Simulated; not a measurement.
# SnIrO3: the cost of one run

Computed with an electronic-structure code (DFT PBE, scalar-relativistic, plane waves, PAW, unless a step's input says otherwise).

2 further runs of the same task are left out: 1 that didn't finish, 1 set aside as unsound or not needed.

## (1) The system as given

The structure is cubic, space group Pm-3m (No. 221). Conventional cell: a = 4.181 Å, b = 4.181 Å, c = 4.181 Å, α = 90.00°, β = 90.00°, γ = 90.00°. Around Sn (site symmetry m-3m) lie 12 O at 2.96 Å. Ir (site symmetry m-3m) is surrounded by 6 O at 2.09 Å. O (site symmetry 4/mmm) is surrounded by 2 Ir at 2.09 Å and 4 Sn at 2.96 Å.

Coordinates:

```xyz
5
Lattice="4.1811 0.0000 0.0000 0.0000 4.1811 0.0000 0.0000 0.0000 4.1811" Properties=species:S:1:pos:R:3 pbc="T T T"
Sn    0.0000    0.0000    0.0000
Ir    2.0905    2.0905    2.0905
O     2.0905    2.0905    0.0000
O     0.0000    2.0905    2.0905
O     2.0905    0.0000    2.0905
```

A structure generator made this guess: species swapped into a database cell of Nd3InC (Pm-3m, No. 221), with O on the Nd sites, Sn on the In sites and Ir on the C sites. Its size is a rough estimate.

## (2) Probe: one point on a coarse mesh

Input file input.yaml:

```yaml
crystal:
  lattice:
    - [4.1810994, 0.0, 0.0]
    - [0.0, 4.1810994, 0.0]
    - [0.0, 0.0, 4.1810994]
  atoms:
    - { symbol: Sn, position: [0.0, 0.0, 0.0] }
    - { symbol: Ir, position: [0.5, 0.5, 0.5], spin: 1.0 }
    - { symbol: O, position: [0.5, 0.5, 0.0] }
    - { symbol: O, position: [0.0, 0.5, 0.5] }
    - { symbol: O, position: [0.5, 0.0, 0.5] }
basis:
  ecutwfc: 420
kpoints:
  mp_grid: { grid: [4, 4, 4] }
hamiltonian:
  xc: pbe
scf:
  occupations: { method: gaussian, width: 0.1 }
  lower_state_search: "off"
output:
  forces: true
  stress: true
  eigenvalues: true
  populations: true
magnetization:
  spin_polarized: true
```

Started as:

```console
$ dft run input.yaml --threads 1 --pin off --max-ram 2560MiB --backend cpu --events-out ev --progress --plain --runs-dir out
```

What time and memory should one allow on 1 thread of Arm Neoverse V1, shared host?

About 6 s, with a peak of 0.34 GiB.
